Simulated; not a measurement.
# KZnH: a trial structure relaxed, part 2 of 3

Where does this trial cell of KZnH go when cell and atoms are let free?

DFT PBE, scalar-relativistic, plane waves, PAW. The steps go on from the part before.

### Step 3. Coarse relaxation

input.yaml reads:

```yaml
crystal:
  lattice:
    - [3.79350076, 0.0, 0.0]
    - [-1.89675038, 3.28526802, 0.0]
    - [0.0, 0.0, 8.89373089]
  atoms:
    - { symbol: K, position: [0.66666667, 0.33333333, 0.5] }
    - { symbol: K, position: [0.0, 0.0, 0.0] }
    - { symbol: Zn, position: [0.66666667, 0.33333333, 0.85769375] }
    - { symbol: Zn, position: [0.66666667, 0.33333333, 0.14230625] }
    - { symbol: H, position: [0.0, 0.0, 0.25006716] }
    - { symbol: H, position: [0.0, 0.0, 0.74993284] }
basis:
  ecutwfc: 420
kpoints:
  mp_grid: { grid: [6, 6, 2] }
hamiltonian:
  xc: pbe
scf:
  occupations: { method: gaussian, width: 0.1 }
  lower_state_search: "off"
output:
  forces: true
  stress: true
  eigenvalues: true
relax:
  adjacent_minimum: "off"
  f_tol: 0.04
  max_steps: 70
  cell: { stress_tol: 0.4 }
```

Command:

```sh
$ dft run input.yaml --threads 1 --pin off --max-ram 2560MiB --backend cpu --events-out ev --progress --plain --runs-dir out
```

Standard output:

```text
Warning: RAYON_NUM_THREADS=1 ignored (pool sized by the plan → 1); use --threads N
Engine: dft, x86_64-unknown-linux-gnu
Pseudopotentials: kind: paw
Pseudopotential: K, paw, valence charge 9, recommended cutoff 420 eV (normal), K.paw
Pseudopotential: Zn, paw, valence charge 12, recommended cutoff 420 eV (normal), Zn.paw
Pseudopotential: H, paw, valence charge 1, recommended cutoff 420 eV (normal), H.paw
Functional definition: PBE
  parameter kappa = 0.804
  parameter beta = 0.06672455060314922
  exchange = pbe_x(kappa = kappa, mu = beta*pi^2/3)
  correlation = pbe_c(beta = beta)
Crystal: 6 atoms, lattice volume = 110.840 Å³
Basis set: ecut = 420 eV, 2201 PW (Γ), exchange–correlation on 54×54×120 points (8 copies of the dense FFT grid, shifted against one another)
Bands: 28, of which v1, the nominal top of the filled ones, is band 22 counted from 1 (21 counted from 0)
Symmetry: 12 space group operations
Space group: P-6m2 (ITA 187), of the structure as read, at distance tolerance 4.8e-5 Å
k-points: 14 of 72 (time reversal used)
Non-local potential: K, projectors of the file, l = 0: 3, l = 1: 2, l = 2: 2
Non-local potential: Zn, projectors of the file, l = 0: 2, l = 1: 2, l = 2: 3, l = 3: 1
Non-local potential: H, projectors of the file, l = 0: 2, l = 1: 1
PAW form: soft (Blöchl's): semilocal exchange-correlation on the pseudo side does not see the compensation charge
PAW one-centre angular grid: K, 110 points (default); XC on 64 Gauss nodes
PAW one-centre angular grid: Zn, 590 points (default); XC on 64 Gauss nodes
PAW one-centre angular grid: H, 110 points (default); XC on 64 Gauss nodes
Initial density: superposition of atomic densities (neutral atoms: chi_scale 0, normalization atom), corrected by the library's trained network
Initial wavefunctions: pseudopotential atomic-orbital guess
Functional: x = pbe(κ = 0.804, μ = 0.2195149727645171), c = pbe(β = 0.06672455060314922)
SCF iter   1: F=—  HF=-9739.731199 eV  |F-HF|=—  |Δ(HF+E_count)|=         —  Δρ=4.41e-3  dr2=3.55e-2  ethr=1.77e-3  ⟨swp⟩=6.3  Hψ=1936  notcnv=0
preconditioner: auto → LDOS  [metal: Δε(μ)=0.065 eV  Ē_g=11.535 eV  σ=0.100 eV  W_gap=0.35  n_scr=24 (ndim 8)  ℏωp=22.3 eV  f_vac=0.054  D(μ)=4.01/eV (n_scr^D=36)  β→1.0]
SCF iter   2: F=—  HF=-9739.729222 eV  |F-HF|=—  |Δ(HF+E_count)|=   1.98e-3  Δρ=2.36e-3  dr2=7.60e-3  ethr=8.07e-5  ⟨swp⟩=2.0  Hψ=668  notcnv=0
SCF iter   3: F=—  HF=-9739.731510 eV  |F-HF|=—  |Δ(HF+E_count)|=   2.29e-3  Δρ=3.62e-3  dr2=9.28e-3  ethr=1.73e-5  ⟨swp⟩=2.0  Hψ=589  notcnv=0
SCF iter   4: F=—  HF=-9739.727553 eV  |F-HF|=—  |Δ(HF+E_count)|=   3.96e-3  Δρ=5.68e-4  dr2=8.82e-4  ethr=1.73e-5  ⟨swp⟩=2.0  Hψ=679  notcnv=0
SCF iter   5: F=—  HF=-9739.727551 eV  |F-HF|=—  |Δ(HF+E_count)|=   1.63e-6  Δρ=1.68e-4  dr2=8.50e-5  ethr=2.00e-6  ⟨swp⟩=2.0  Hψ=557  notcnv=0
SCF iter   6: F=—  HF=-9739.727552 eV  |F-HF|=—  |Δ(HF+E_count)|=   9.44e-7  Δρ=5.05e-5  dr2=1.37e-5  ethr=1.93e-7  ⟨swp⟩=2.0  Hψ=431  notcnv=0
SCF iter   7: F=—  HF=-9739.727556 eV  |F-HF|=—  |Δ(HF+E_count)|=   3.46e-6  Δρ=1.99e-5  dr2=1.03e-6  ethr=3.11e-8  ⟨swp⟩=2.0  Hψ=433  notcnv=0
SCF iter   8: F=—  HF=-9739.727556 eV  |F-HF|=—  |Δ(HF+E_count)|=   5.31e-7  Δρ=8.82e-6  dr2=1.80e-7  ethr=2.35e-9  ⟨swp⟩=2.3  Hψ=636  notcnv=0
SCF iter   9: F=-9739.727556 eV  HF=-9739.727556 eV  |F-HF|=1.07e-8  |Δ(HF+E_count)|=   2.35e-8  Δρ=3.19e-6  dr2=1.75e-8  ethr=2.27e-10  ⟨swp⟩=8.0  Hψ=1585  notcnv=0
SCF 1 converged in 9 iterations: F = -9739.727556 eV  dr2 = 1.75e-8
relax step   1: F+E_penalty+E_count = -9739.72755627 eV  Δ(F+E_penalty+E_count) = +0.000e0 eV  max|allowed force component| = 3.209e0 eV/Å  Δτ_max = 0.0000 Å  P = +15.017 GPa  Ω = 110.840 Å³  (9 SCF iters, dr2 threshold 1.00e-7 eV, accepted)
Crystal: 6 atoms, lattice volume = 123.680 Å³
Basis set: ecut = 420 eV, 2419 PW (Γ), exchange–correlation on 54×54×120 points (8 copies of the dense FFT grid, shifted against one another)
Initial density: handed on by an earlier stage of this run
Initial wavefunctions: those handed on with the density
iter 1 solved again at ethr=4.04e-4 eV; its pass at ethr=3.10e-3 eV (dr2=1.78e-1 eV) is discarded
SCF iter   1: F=—  HF=-9741.491237 eV  |F-HF|=—  |Δ(HF+E_count)|=         —  Δρ=1.19e-2  dr2=1.77e-1  ethr=4.04e-4  ⟨swp⟩=1.0  Hψ=2435  notcnv=0
preconditioner: auto → LDOS  [insulator: Δε(μ)=0.260 eV  Ē_g=11.456 eV  σ=0.100 eV  W_gap=0.77  n_scr=36 (ndim 8)  ℏωp=21.1 eV  f_vac=0.084  D(μ)=2.35/eV (n_scr^D=10)  ε∞_Penn≈4.4  β→1.0]
SCF iter   2: F=—  HF=-9741.492605 eV  |F-HF|=—  |Δ(HF+E_count)|=   1.37e-3  Δρ=1.33e-2  dr2=1.61e-1  ethr=4.02e-4  ⟨swp⟩=3.2  Hψ=749  notcnv=0
SCF iter   3: F=—  HF=-9741.439362 eV  |F-HF|=—  |Δ(HF+E_count)|=   5.32e-2  Δρ=4.08e-3  dr2=1.92e-2  ethr=3.66e-4  ⟨swp⟩=2.6  Hψ=776  notcnv=0  defer=18
SCF iter   4: F=—  HF=-9741.432099 eV  |F-HF|=—  |Δ(HF+E_count)|=   7.26e-3  Δρ=7.95e-4  dr2=2.01e-3  ethr=4.37e-5  ⟨swp⟩=2.0  Hψ=582  notcnv=0  defer=18
SCF iter   5: F=—  HF=-9741.432191 eV  |F-HF|=—  |Δ(HF+E_count)|=   9.16e-5  Δρ=2.72e-4  dr2=5.99e-4  ethr=4.57e-6  ⟨swp⟩=1.6  Hψ=518  notcnv=0  defer=17
SCF iter   6: F=—  HF=-9741.432122 eV  |F-HF|=—  |Δ(HF+E_count)|=   6.93e-5  Δρ=8.54e-5  dr2=4.97e-5  ethr=1.36e-6  ⟨swp⟩=2.0  Hψ=428  notcnv=0  defer=17
SCF iter   7: F=—  HF=-9741.432131 eV  |F-HF|=—  |Δ(HF+E_count)|=   9.40e-6  Δρ=3.26e-5  dr2=2.58e-6  ethr=1.13e-7  ⟨swp⟩=2.6  Hψ=644  notcnv=0  defer=17
SCF iter   8: F=-9741.432132 eV  HF=-9741.432132 eV  |F-HF|=6.12e-8  |Δ(HF+E_count)|=   8.95e-7  Δρ=9.68e-6  dr2=2.90e-7  ethr=1.36e-9  ⟨swp⟩=10.3  Hψ=2148  notcnv=0
SCF 2 converged in 8 iterations: F = -9741.432132 eV  dr2 = 2.90e-7
relax step   2: F+E_penalty+E_count = -9741.43213199 eV  Δ(F+E_penalty+E_count) = -1.705e0 eV  max|allowed force component| = 1.796e0 eV/Å  Δτ_max = 0.1524 Å  P = +8.286 GPa  Ω = 123.680 Å³  energy of the carried Pulay correction = -4.270e-3 eV  (8 SCF iters, dr2 threshold 6.00e-7 eV, accepted)
Crystal: 6 atoms, lattice volume = 140.940 Å³
Basis set: ecut = 420 eV, 2701 PW (Γ), exchange–correlation on 54×54×120 points (8 copies of the dense FFT grid, shifted against one another)
iter 1 solved again at ethr=4.71e-4 eV; its pass at ethr=3.10e-3 eV (dr2=2.07e-1 eV) is discarded
SCF iter   1: F=—  HF=-9742.566672 eV  |F-HF|=—  |Δ(HF+E_count)|=         —  Δρ=1.23e-2  dr2=2.13e-1  ethr=4.71e-4  ⟨swp⟩=1.0  Hψ=2560  notcnv=0
preconditioner: auto → LDOS  [insulator: Δε(μ)=0.205 eV  Ē_g=11.243 eV  σ=0.100 eV  W_gap=0.69  n_scr=36 (ndim 8)  ℏωp=19.8 eV  f_vac=0.097  D(μ)=2.37/eV (n_scr^D=10)  ε∞_Penn≈4.1  β→1.0]
SCF iter   2: F=—  HF=-9742.538409 eV  |F-HF|=—  |Δ(HF+E_count)|=   2.83e-2  Δρ=1.06e-2  dr2=1.29e-1  ethr=4.71e-4  ⟨swp⟩=3.1  Hψ=750  notcnv=0
SCF iter   3: F=—  HF=-9742.500249 eV  |F-HF|=—  |Δ(HF+E_count)|=   3.82e-2  Δρ=3.80e-3  dr2=1.57e-2  ethr=2.93e-4  ⟨swp⟩=2.6  Hψ=782  notcnv=0  defer=17
SCF iter   4: F=—  HF=-9742.493518 eV  |F-HF|=—  |Δ(HF+E_count)|=   6.73e-3  Δρ=1.04e-3  dr2=1.84e-3  ethr=3.57e-5  ⟨swp⟩=2.0  Hψ=567  notcnv=0  defer=17
SCF iter   5: F=—  HF=-9742.493494 eV  |F-HF|=—  |Δ(HF+E_count)|=   2.37e-5  Δρ=3.48e-4  dr2=2.86e-4  ethr=4.18e-6  ⟨swp⟩=2.0  Hψ=653  notcnv=0  defer=16
SCF iter   6: F=—  HF=-9742.493581 eV  |F-HF|=—  |Δ(HF+E_count)|=   8.67e-5  Δρ=4.86e-5  dr2=1.27e-5  ethr=6.49e-7  ⟨swp⟩=2.1  Hψ=452  notcnv=0  defer=16
SCF iter   7: F=—  HF=-9742.493585 eV  |F-HF|=—  |Δ(HF+E_count)|=   3.98e-6  Δρ=1.78e-5  dr2=1.41e-6  ethr=2.88e-8  ⟨swp⟩=2.1  Hψ=627  notcnv=0  defer=16
SCF iter   8: F=-9742.493585 eV  HF=-9742.493585 eV  |F-HF|=2.21e-8  |Δ(HF+E_count)|=   4.37e-7  Δρ=5.71e-6  dr2=1.19e-7  ethr=1.36e-9  ⟨swp⟩=9.7  Hψ=1998  notcnv=0
SCF 3 converged in 8 iterations: F = -9742.493585 eV  dr2 = 1.19e-7
relax step   3: F+E_penalty+E_count = -9742.49358506 eV  Δ(F+E_penalty+E_count) = -1.061e0 eV  max|allowed force component| = 8.268e-1 eV/Å  Δτ_max = 0.1484 Å  P = +3.256 GPa  Ω = 140.940 Å³  energy of the carried Pulay correction = -9.330e-3 eV  (8 SCF iters, dr2 threshold 6.00e-7 eV, accepted)
[... from here on, the SCF cycles and remarks between the steps are left out ...]
relax step   4: F+E_penalty+E_count = -9742.93756496 eV  Δ(F+E_penalty+E_count) = -4.440e-1 eV  max|allowed force component| = 3.375e-1 eV/Å  Δτ_max = 0.1584 Å  P = +1.083 GPa  Ω = 151.985 Å³  energy of the carried Pulay correction = -1.222e-2 eV  (8 SCF iters, dr2 threshold 6.00e-7 eV, accepted)
relax step   5: F+E_penalty+E_count = -9743.15838755 eV  Δ(F+E_penalty+E_count) = -2.208e-1 eV  max|allowed force component| = 1.400e-1 eV/Å  Δτ_max = 0.1440 Å  P = +0.002 GPa  Ω = 155.783 Å³  energy of the carried Pulay correction = -1.317e-2 eV  (8 SCF iters, dr2 threshold 6.00e-7 eV, accepted)
relax step   6: F+E_penalty+E_count = -9743.34616879 eV  Δ(F+E_penalty+E_count) = -1.878e-1 eV  max|allowed force component| = 6.184e-2 eV/Å  Δτ_max = 0.1404 Å  P = -0.384 GPa  Ω = 151.170 Å³  energy of the carried Pulay correction = -1.202e-2 eV  (8 SCF iters, dr2 threshold 6.00e-7 eV, accepted)
relax step   7: F+E_penalty+E_count = -9743.46373850 eV  Δ(F+E_penalty+E_count) = -1.176e-1 eV  max|allowed force component| = 4.973e-2 eV/Å  Δτ_max = 0.1153 Å  P = -0.637 GPa  Ω = 143.169 Å³  energy of the carried Pulay correction = -9.934e-3 eV  (8 SCF iters, dr2 threshold 6.00e-7 eV, accepted)
relax step   8: F+E_penalty+E_count = -9743.48937866 eV  Δ(F+E_penalty+E_count) = -2.564e-2 eV  max|allowed force component| = 6.108e-2 eV/Å  Δτ_max = 0.0329 Å  P = -0.541 GPa  Ω = 135.700 Å³  energy of the carried Pulay correction = -7.868e-3 eV  (7 SCF iters, dr2 threshold 6.00e-7 eV, accepted)
relax step   9: F+E_penalty+E_count = -9743.46667481 eV  Δ(F+E_penalty+E_count) = +2.270e-2 eV  max|allowed force component| = 1.033e-1 eV/Å  Δτ_max = 0.0466 Å  P = +1.381 GPa  Ω = 128.007 Å³  energy of the carried Pulay correction = -5.607e-3 eV  (7 SCF iters, dr2 threshold 6.00e-7 eV, rejected (line search))
relax step  10: F+E_penalty+E_count = -9743.49653309 eV  Δ(F+E_penalty+E_count) = -7.154e-3 eV  max|allowed force component| = 5.583e-2 eV/Å  Δτ_max = 0.0575 Å  P = -0.068 GPa  Ω = 134.141 Å³  energy of the carried Pulay correction = -7.421e-3 eV  (9 SCF iters, accepted)
relax step  11: F+E_penalty+E_count = -9743.49862071 eV  Δ(F+E_penalty+E_count) = -2.088e-3 eV  max|allowed force component| = 9.846e-3 eV/Å  Δτ_max = 0.0311 Å  P = +0.103 GPa  Ω = 133.056 Å³  energy of the carried Pulay correction = -7.106e-3 eV  (7 SCF iters, dr2 threshold 1.95e-7 eV, accepted)
relax step  12: F+E_penalty+E_count = -9743.60115947 eV  Δ(F+E_penalty+E_count) = -1.025e-1 eV  max|allowed force component| = 7.907e-3 eV/Å  Δτ_max = 0.0000 Å  P = +1.070 GPa  Ω = 133.056 Å³  stress off target by 2.72e0 GPa  SCF on the basis re-selected at this cell (its energy is not comparable with the rows above)  (9 SCF iters)
relax step  13: F+E_penalty+E_count = -9743.64237862 eV  Δ(F+E_penalty+E_count) = -4.122e-2 eV  max|allowed force component| = 4.395e-2 eV/Å  Δτ_max = 0.0190 Å  P = +0.362 GPa  Ω = 136.211 Å³  energy of the carried Pulay correction = -9.124e-4 eV  (6 SCF iters, dr2 threshold 6.00e-7 eV, accepted)
relax step  14: F+E_penalty+E_count = -9743.65022508 eV  Δ(F+E_penalty+E_count) = -7.846e-3 eV  max|allowed force component| = 1.659e-2 eV/Å  Δτ_max = 0.0096 Å  P = -0.009 GPa  Ω = 138.231 Å³  energy of the carried Pulay correction = -1.544e-3 eV  (6 SCF iters, dr2 threshold 6.00e-7 eV, accepted)
iter 1 solved again at ethr=1.45e-6 eV; its pass at ethr=3.10e-3 eV (dr2=6.39e-4 eV) is discarded
SCF iter   1: F=—  HF=-9743.647664 eV  |F-HF|=—  |Δ(HF+E_count)|=         —  Δρ=3.57e-4  dr2=6.07e-6  ethr=1.45e-6  ⟨swp⟩=2.1  Hψ=2650  notcnv=0
preconditioner: auto → Resta (q_TF=auto, 2.254 Å⁻¹)  ε∞=4.3  [insulator: Δε(μ)=1.376 eV  Ē_g=11.006 eV  σ=0.100 eV  W_gap=1.00  n_scr=38 (ndim 8)  ℏωp=20.0 eV  f_vac=0.023  D(μ)=0.00/eV (n_scr^D=0)  ε∞_Penn≈4.3]
SCF iter   2: F=—  HF=-9743.650770 eV  |F-HF|=—  |Δ(HF+E_count)|=   3.11e-3  Δρ=1.85e-4  dr2=2.52e-6  ethr=1.38e-8  ⟨swp⟩=2.0  Hψ=668  notcnv=0
SCF iter   3: F=—  HF=-9743.651696 eV  |F-HF|=—  |Δ(HF+E_count)|=   9.26e-4  Δρ=6.22e-5  dr2=2.47e-7  ethr=5.72e-9  ⟨swp⟩=2.0  Hψ=616  notcnv=0
SCF iter   4: F=—  HF=-9743.651818 eV  |F-HF|=—  |Δ(HF+E_count)|=   1.21e-4  Δρ=8.71e-6  dr2=4.60e-8  ethr=5.62e-10  ⟨swp⟩=2.0  Hψ=634  notcnv=0
SCF iter   5: F=—  HF=-9743.651819 eV  |F-HF|=—  |Δ(HF+E_count)|=   1.29e-6  Δρ=1.90e-6  dr2=6.48e-9  ethr=1.05e-10  ⟨swp⟩=2.0  Hψ=575  notcnv=0
SCF iter   6: F=-9743.651819 eV  HF=-9743.651819 eV  |F-HF|=7.17e-9  |Δ(HF+E_count)|=   3.99e-8  Δρ=8.36e-7  dr2=1.73e-9  ethr=8.73e-12  ⟨swp⟩=4.5  Hψ=1248  notcnv=0
SCF 15 converged in 6 iterations: F = -9743.651819 eV  dr2 = 1.73e-9
relax step  15: F+E_penalty+E_count = -9743.65181896 eV  Δ(F+E_penalty+E_count) = -1.594e-3 eV  max|allowed force component| = 1.665e-2 eV/Å  Δτ_max = 0.0000 Å  P = -0.012 GPa  Ω = 138.231 Å³  stress off target by 3.50e-2 GPa  SCF on the basis re-selected at this cell (its energy is not comparable with the rows above)  (6 SCF iters)
basis re-selected at this cell: Δ(F+E_penalty+E_count) = -1.594e-3 eV, ΔP = -0.003 GPa vs the last step (what re-selecting the basis moved, of the pressure what is left beyond the Pulay correction that the steps carried, after the strain that the cell walked since its last selection, with what the two solves' SCF thresholds leave and, on support functions, any second-order correction that the steps lacked; it is no measure of the basis error at this ecutwfc). This SCF's stress stands 3.50e-2 GPa from its target on what of the cell is left free (relax.cell.stress_tol is 4.00e-1 GPa) and its largest allowed force component is 1.67e-2 eV/Å (relax.f_tol is 4.00e-2 eV/Å): within both
SCF converged after 6 iterations
Free energy (F): -9743.651819 eV
Harris-Foulkes:  -9743.651819 eV  (|F-HF|=7.17e-9)
Internal energy: -9743.651819 eV  (E = F + TS)
E sigma→0 (E₀):  -9743.651819 eV
Fermi energy:    4.233196 eV
--- Per-component energies (eV) ---
  E_band       = -265.033316
  E_kinetic    = 792.015154
  E_local      = -5255.408102  (includes V_loc(G=0)·N_el)
  E_nonlocal   = 1252.969452
  E_hartree    = 2122.155881
  E_xc         = -559.065624
  E_vxc        = -451.521623  (∫ρ·V_xc dr)
  E_paw        = -5216.970578  (= ΣΔE_a)
  E_vpaw       = -847.398672  (= ΣTr[D̂ρ^β])
  E_aug_tail   = -0.002754  (compensation charges beyond the density's cutoff)
  E_ewald      = -2879.345248
  E_smearing   = -0.000000  (= −TS)
  E_closure    = 0.000000  (closes the sum)
  Σ components = -9743.651819   (vs F -9743.651819, Δ=0.00e0)
--- Forces (eV/Å), atoms counted from 1 ---
  atom   1  K     -0.00000000     0.00000000    -0.00000000
  atom   2  K      0.00000000    -0.00000000     0.00000000
  atom   3  Zn     0.00000000    -0.00000000     0.00509614
  atom   4  Zn     0.00000000    -0.00000000    -0.00509614
  atom   5  H     -0.00000000    -0.00000000     0.01665351
  atom   6  H     -0.00000000    -0.00000000    -0.01665351
  max |Σ_I F_I| component: 3.06e-16 eV/Å
--- Stress (GPa, compression-positive) ---
       -0.034995      -0.000000      -0.000000
       -0.000000      -0.034995      -0.000000
       -0.000000      -0.000000       0.034018
  P = ⅓ Tr σ = -0.0120 GPa (-0.120 kbar)
--- Band table (eV; the first three rows and the last of 14) ---
  k-point 0: bands = ["-27.2326", "-26.9084", "-10.6812", "-10.5502", "-10.5502", "-10.4130", "-10.2067", "-10.2067", "-2.2841", "-2.2770", "-2.1908", "-2.1908", "-2.1899", "-2.1899", "-2.1642", "-2.1642", "-2.1631", "-2.1631", "-1.4865", "-1.0072", "1.6851", "3.2382", "5.0424", "7.3176", "9.2643", "9.6152", "9.6152", "9.7875"]
  k-point 1: bands = ["-27.2326", "-26.9084", "-10.6810", "-10.5502", "-10.5502", "-10.4132", "-10.2067", "-10.2067", "-2.2806", "-2.2802", "-2.1909", "-2.1909", "-2.1898", "-2.1898", "-2.1640", "-2.1640", "-2.1633", "-2.1633", "-1.3480", "-1.1966", "2.1732", "2.5255", "5.9871", "6.3598", "9.6081", "9.6081", "9.7270", "9.7500"]
  k-point 2: bands = ["-27.2181", "-26.8942", "-10.6806", "-10.6563", "-10.5781", "-10.3870", "-10.3350", "-10.2340", "-2.2641", "-2.2558", "-2.2091", "-2.2041", "-2.1928", "-2.1912", "-2.1698", "-2.1674", "-2.1630", "-2.1627", "-1.0807", "-0.6718", "2.1279", "3.3837", "5.5224", "7.6525", "8.1404", "8.3740", "8.6617", "9.5384"]
  k-point 13: bands = ["-27.1668", "-26.8438", "-10.9009", "-10.8915", "-10.5682", "-10.5539", "-10.5391", "-10.2955", "-2.2647", "-2.2562", "-2.2232", "-2.2189", "-2.2026", "-2.1893", "-2.1786", "-2.1700", "-2.1533", "-2.1531", "1.9741", "2.0091", "2.7768", "2.9475", "5.2775", "5.2812", "6.6502", "6.7238", "7.0774", "7.4700"]
--- Relaxed structure (13 steps of the walk, 12 accepted, 2 SCFs on fresh bases) ---
  F+E_penalty+E_count = -9743.65181896 eV   max|allowed force component| = 1.665e-2 eV/Å   (the final SCF, on the basis selected at the relaxed cell)
  cell:  # Å, volume = 138.2312 Å³
    - [3.6870899337894514, -1.1153652203248592e-32, -2.027936764227017e-33]
    - [-1.8435449668947257, 3.1931135486995483, 1.775676698237545e-17]
    - [2.852656425467472e-33, 4.807032664536434e-17, 11.741081431618356]
  atoms:
    - { symbol: K, position: [0.6666666666666665, 0.3333333333333333, 0.4999999999999999] }
    - { symbol: K, position: [-9.251858607474697e-18, -1.8503717008154225e-17, -5.851504270026799e-19] }
    - { symbol: Zn, position: [0.6666666666666665, 0.3333333333333333, 0.7711256488463089] }
    - { symbol: Zn, position: [0.6666666666666665, 0.3333333333333333, 0.22887435115369106] }
    - { symbol: H, position: [-6.972819122305108e-18, -1.3945638037815087e-17, 0.3410605170999822] }
    - { symbol: H, position: [-1.1530898092644233e-17, -2.306179597849334e-17, 0.6589394829000179] }
```

Run time: 65 s. Hardware: 1 thread of Intel Xeon at 2.70GHz, shared host; peak memory 0.39 GiB.

Relaxation path:

| step | energy from step 1 (eV/cell) | largest force component (eV/Å) | pressure (GPa) | volume (Å³) |
| --- | --- | --- | --- | --- |
| 1 | 0.0000 | 3.2086 | 15.02 | 110.84 |
| 2 | -1.7046 | 1.7964 | 8.29 | 123.68 |
| 3 | -2.7660 | 0.8268 | 3.26 | 140.94 |
| 4 | -3.2100 | 0.3375 | 1.08 | 151.98 |
| 5 | -3.4308 | 0.1400 | 0.00 | 155.78 |
| 6 | -3.6186 | 0.0618 | -0.38 | 151.17 |
| 7 | -3.7362 | 0.0497 | -0.64 | 143.17 |
| 8 | -3.7618 | 0.0611 | -0.54 | 135.70 |
| 9 | -3.7391 | 0.1033 | 1.38 | 128.01 |
| 10 | -3.7690 | 0.0558 | -0.07 | 134.14 |
| 11 | -3.7711 | 0.0098 | 0.10 | 133.06 |
| 12 | -3.8736 | 0.0079 | 1.07 | 133.06 |
| 13 | -3.9148 | 0.0440 | 0.36 | 136.21 |
| 14 | -3.9227 | 0.0166 | -0.01 | 138.23 |
| 15 | -3.9243 | 0.0167 | -0.01 | 138.23 |

Step 1 is the start. Steps 12, 15 each repeat the geometry before them on a plane-wave basis chosen anew, so the energy can jump there without any move. Step 9 was tried and not accepted.

|  | before | after | change |
| --- | --- | --- | --- |
| a (Å) | 3.794 | 3.687 | -2.8 % |
| b (Å) | 3.794 | 3.687 | -2.8 % |
| c (Å) | 8.894 | 11.741 | +32.0 % |
| volume (Å³/atom) | 18.47 | 23.04 | +24.7 % |
| shortest distance (Å) | 2.224 | 2.503 | +12.6 % |
| space group (0.01 Å) | P-6m2 | P-6m2 | same |

The run keeps the 12 symmetry operations of the start, so it could not have lowered the symmetry.

[end of part 2 of 3]
